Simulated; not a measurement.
**MnF2, rutile type: one geometry, two states**

An SCF can end in more than one state. Here MnF2, rutile type, a borrowed structure type, volume estimated, is run from each state found earlier: which lies lowest, and what else changes?

Program: an electronic-structure code. Level of theory: DFT, LDA, with U_eff = 6.56 eV on Mn d, plane waves, PAW. These are calculated values, not measurements.

## 1. Geometry

Symmetry: P4_2/mnm, No. 136, tetragonal system. Conventional cell: a = 4.936 Å, b = 4.936 Å, c = 3.245 Å, α = 90.00°, β = 90.00°, γ = 90.00°. Around Mn (site symmetry mmm) lie 6 F at 2.12 Å. Around F (site symmetry m2m) lie 3 Mn at 2.12 Å.

In its conventional cell, by symmetry (the run takes the cell typed in the input):

```cif
data_structure
_symmetry_space_group_name_H-M 'P4_2/mnm'
_symmetry_Int_Tables_number 136
_cell_length_a 4.9361
_cell_length_b 4.9361
_cell_length_c 3.2448
_cell_angle_alpha 90.000
_cell_angle_beta 90.000
_cell_angle_gamma 90.000
_cell_volume 79.06
loop_
_atom_site_label
_atom_site_type_symbol
_atom_site_symmetry_multiplicity
_atom_site_Wyckoff_symbol
_atom_site_fract_x
_atom_site_fract_y
_atom_site_fract_z
_atom_site_occupancy
Mn1 Mn 2 a 0.00000 0.00000 0.00000 1
F1 F 4 f 0.30400 0.30400 0.00000 1
```

The states: A, Mn1 up, Mn2 up (collinear spin); B, Mn1 down, Mn2 up (collinear spin). Each run reads its own saved solution as saved_state.

## 2. Run from state A

Contents of input.yaml:

```yaml
crystal:
  lattice:
    - [4.93611386, 0.0, 0.0]
    - [0.0, 4.93611386, 0.0]
    - [0.0, 0.0, 3.24476273]
  atoms:
    - { symbol: Mn, position: [0.0, 0.0, 0.0], spin: 5.0 }
    - { symbol: Mn, position: [0.5, 0.5, 0.5], spin: 5.0 }
    - { symbol: F, position: [0.304, 0.304, 0.0] }
    - { symbol: F, position: [0.696, 0.696, 0.0] }
    - { symbol: F, position: [0.804, 0.196, 0.5] }
    - { symbol: F, position: [0.196, 0.804, 0.5] }
kpoints:
  mp_grid: { grid: [5, 5, 7], shift: [0, 0, 0] }
magnetization:
  spin_polarized: true
scf:
  occupations: { method: fermi_dirac, width: 0.0439 }
  lower_state_search: "off"
  max_iter: 200
hamiltonian:
  pseudopotentials: { kind: paw }
  xc: lda
  hubbard:
    projectors: all-electron-ortho-atomic
    sites: [{ species: Mn, l: d, u_eff: 6.56 }]
basis:
  ecutwfc: 420
  fft_grid_basis: typed
output:
  forces: true
  stress: true
  eigenvalues: true
  bader: true
  populations: true
  elf: true
  write_potential: true
  volumetric_format: npy
  dos:
    e_range: [-12, 8]
    de: 0.05
    projected: { site_lists: { F: [F], Mn: [Mn] } }
checkpoint:
  read: saved_state
```

Launch:

```sh
$ dft run input.yaml --threads 1 --pin off --max-ram 2560MiB --backend cpu --events-out ev --progress --plain --runs-dir out
```

## 4. State B: the run

Edit input.yaml of step 2 so:

```diff
@@ -12,4 +12,19 @@
     - { symbol: F, position: [0.196, 0.804, 0.5] }
+  symmetry: { detect: false, time_reversal: true }
 kpoints:
   mp_grid: { grid: [5, 5, 7], shift: [0, 0, 0] }
+  band_path:
+    path:
+      - [0.0, 0.0, 0.0]
+      - [0.0, 0.5, 0.0]
+      - [0.5, 0.5, 0.0]
+      - [0.0, 0.0, 0.0]
+      - [0.0, 0.0, 0.5]
+      - [0.0, 0.5, 0.5]
+      - [0.5, 0.5, 0.5]
+      - [0.0, 0.0, 0.5]
+      - [0.0, 0.5, 0.0]
+      - [0.0, 0.5, 0.5]
+      - [0.5, 0.5, 0.0]
+    npoints: 7
 magnetization:
```

(Steps that only read results are left out.)

Q: Predict the outcome of this session. Wanted: for each run, free energy; largest site moment; size of the net moment; gap; pressure; largest force.

As calculated:

```
state  free energy (meV/atom)  largest site moment (μB)  size of the net moment (μB/cell)  gap (eV)  pressure (GPa)  largest force (eV/Å)  SCF cycles
    A                     3.5                      4.26                             10.00      2.92            -2.1                  0.02           8
    B                     0.0                      4.25                              0.00      3.95            -2.4                  0.01           9
```

What this shows: State B lies lowest, 3.5 meV per atom under state A. Gaps that take in a band path and gaps read on the mesh alone aren't sampled alike. Every run converged, so convergence alone does not show that a state is the lowest.

Of two timed runs behind this (inputs of 6 atoms), the shorter took 48 s of wall time and the longer 3.1 min, on one thread of Arm Neoverse V2. The hosts were shared with other jobs. The program was a development build.
